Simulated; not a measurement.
# Si2H6O + AsH3: a complex and its separated parts

The complex below is one end of an elementary step. How strongly is it bound against its free parts?

Computed with an electronic-structure code, Gaussian basis. Level: PBE0-D4/def2-TZVP structures, single points in def2-TZVPP, no counterpoise correction.

Levels: SPW92, PBE-D4, BLYP-D4, r2SCAN-D4, B97M-V, PBE0-D4, B3LYP-D4, r2SCAN0-D4, BHLYP-D4, CAM-B3LYP-D4, wB97X-V, wB97M-V, B2PLYP, PBE-QIDH, RPA on PBE, Hartree-Fock, MP2, CCSD, CCSD(T).

Cores are frozen in the correlated methods. Filled d shells of the heavier atoms are correlated. B3LYP uses VWN-RPA correlation. B2PLYP carries no dispersion term here.

94 further runs of the same task are left out: 94 set aside as unsound or not needed. Runs told in other sessions of the task aren't counted.

## (1) Starting geometry

The complex: 13 atoms, charge 0, spin multiplicity 1.

Atoms are counted from 1 here; the program's logs count them from 0.

Bond lengths: Si1–Si2 2.460 Å, Si1–H3 1.480 Å, Si1–H4 1.487 Å, Si1–O5 1.650 Å, Si2–H8 1.544 Å, Si2–H9 1.551 Å, Si2–H10 1.536 Å, O5–H11 0.958 Å, H6–As7 1.521 Å, As7–H12 1.520 Å, As7–H13 1.525 Å. Angles: Si2–Si1–H3 110.8°, Si2–Si1–H4 109.3°, Si2–Si1–O5 113.5°, H3–Si1–H4 110.0°, H3–Si1–O5 103.6°, H4–Si1–O5 109.5°, Si1–Si2–H8 54.6°, Si1–Si2–H9 51.7°, Si1–Si2–H10 55.5°, H8–Si2–H9 87.9°, H8–Si2–H10 90.0°, H9–Si2–H10 88.7°, Si1–O5–H11 117.8°, H6–As7–H12 92.1°, H6–As7–H13 91.8°, H12–As7–H13 92.1°.

Coordinates:

```xyz
13
charge 0, multiplicity 1
Si   -0.4818   -0.1456    1.3293
Si    0.2476   -2.4606    0.9293
H    -1.7379    0.1423    0.6012
H    -0.6807    0.0613    2.7884
O     0.5711    0.9854    0.7513
H    -0.1908    0.1683   -2.1947
As   -0.2563    1.6742   -2.3999
H     1.0074   -1.4165    1.7751
H    -1.0616   -1.9686    1.5993
H     0.0356   -1.4124   -0.1739
H     1.4399    1.0331    1.1530
H     1.2487    1.8181   -2.2452
H    -0.1416    1.5209   -3.9132
```

Its parts: Si2H6O holds atoms 1, 2, 3, 4, 5, 8, 9, 10, 11; AsH3 holds atoms 6, 7, 12, 13. Each part counts its atoms afresh in its own runs.

## (2) Relaxing Si2H6O alone

relax-a/in.yaml

```yaml
crystal:
  periodic: [false, false, false]
  atoms:
    - {symbol: Si, position_ang: [-0.481760, -0.145578, 1.329251]}
    - {symbol: Si, position_ang: [0.247612, -2.460598, 0.929326]}
    - {symbol: H, position_ang: [-1.737869, 0.142264, 0.601208]}
    - {symbol: H, position_ang: [-0.680659, 0.061334, 2.788428]}
    - {symbol: O, position_ang: [0.571082, 0.985354, 0.751290]}
    - {symbol: H, position_ang: [1.007423, -1.416461, 1.775119]}
    - {symbol: H, position_ang: [-1.061607, -1.968600, 1.599328]}
    - {symbol: H, position_ang: [0.035637, -1.412437, -0.173914]}
    - {symbol: H, position_ang: [1.439919, 1.033070, 1.153017]}
basis:
  gaussian: {orbitals: def2-TZVP}
hamiltonian: {xc: pbe0, dispersion: d4}
relax: {f_tol: 0.005, max_steps: 200}
```

Run with:

```
$ dft run in.yaml --threads 8 --pin off --events-out ev --progress --plain --max-ram 19148MiB
```

Further steps of the session: Relaxing AsH3 alone; SPW92/def2-TZVPP; PBE-D4/def2-TZVPP; BLYP-D4/def2-TZVPP; r2SCAN-D4/def2-TZVPP; B97M-V/def2-TZVPP; PBE0-D4/def2-TZVPP; B3LYP-D4/def2-TZVPP; r2SCAN0-D4/def2-TZVPP; BHLYP-D4/def2-TZVPP; CAM-B3LYP-D4/def2-TZVPP; wB97X-V/def2-TZVPP; wB97M-V/def2-TZVPP; B2PLYP/def2-TZVPP; PBE-QIDH/def2-TZVPP; RPA on PBE/def2-TZVPP; CCSD(T)/def2-TZVPP; Vibrations of Si2H6O; Vibrations of AsH3.

**Question.** What will these runs give? Wanted: complex less parts, CCSD(T)/def2-TZVPP; with zero-point energy; largest T1 diagnostic.

As calculated:

| quantity | value |
| --- | --- |
| complex less parts, CCSD(T)/def2-TZVPP | -1.94 kcal/mol |
| with zero-point energy | -1.37 kcal/mol |
| largest T1 diagnostic | 0.015 |

In words: At CCSD(T) the complex lies 1.94 kcal/mol below its parts. r2SCAN0-D4 is the best functional here (0.00 kcal/mol from CCSD(T)); B2PLYP is the worst (+1.19 kcal/mol). By rung, the mean size of the error is: LDA 1.06, GGA 0.61, meta-GGA 0.14, hybrid 0.44, range-separated hybrid 0.24, double hybrid 0.92 kcal/mol. The double hybrids carry no dispersion term here, unlike the levels marked D4 or V. PBE-D4 gives a relative energy 0.54 kcal/mol too low, an error of 28 % of the reference. The complex's frequency run has imaginary modes: the structure is no minimum, so both the energy and the zero-point correction are in doubt. No counterpoise was applied, and triple zeta lacks some correlation, so the CCSD(T) reference has a basis error of its own, and close matches with it are partly luck.

Timing: 160 of the runs behind this (inputs of 4 to 13 atoms) took 0.15 s to 3.4 min of wall time each (median 1.7 s), on 8 threads of Arm Neoverse V2. Of these: PBE-D4/def2-TZVPP (7 runs, 4 to 13 atoms), 0.2 to 1.9 s each; B3LYP-D4/def2-TZVPP (7 runs, 4 to 13 atoms), 0.2 to 2.5 s each; r2SCAN-D4/def2-TZVPP (7 runs, 4 to 13 atoms), 0.45 to 3.7 s each; wB97X-V/def2-TZVPP (7 runs, 4 to 13 atoms), 0.5 to 6 s each; PBE0-D4/def2-TZVP relaxation (4 runs, 4 to 9 atoms), 0.55 to 7 s each; PBE0-D4/def2-TZVP (2 runs, 13 atoms), 94 to 96 s each. Each time covers all that its run computed. The hosts were shared, and the program was a development build.
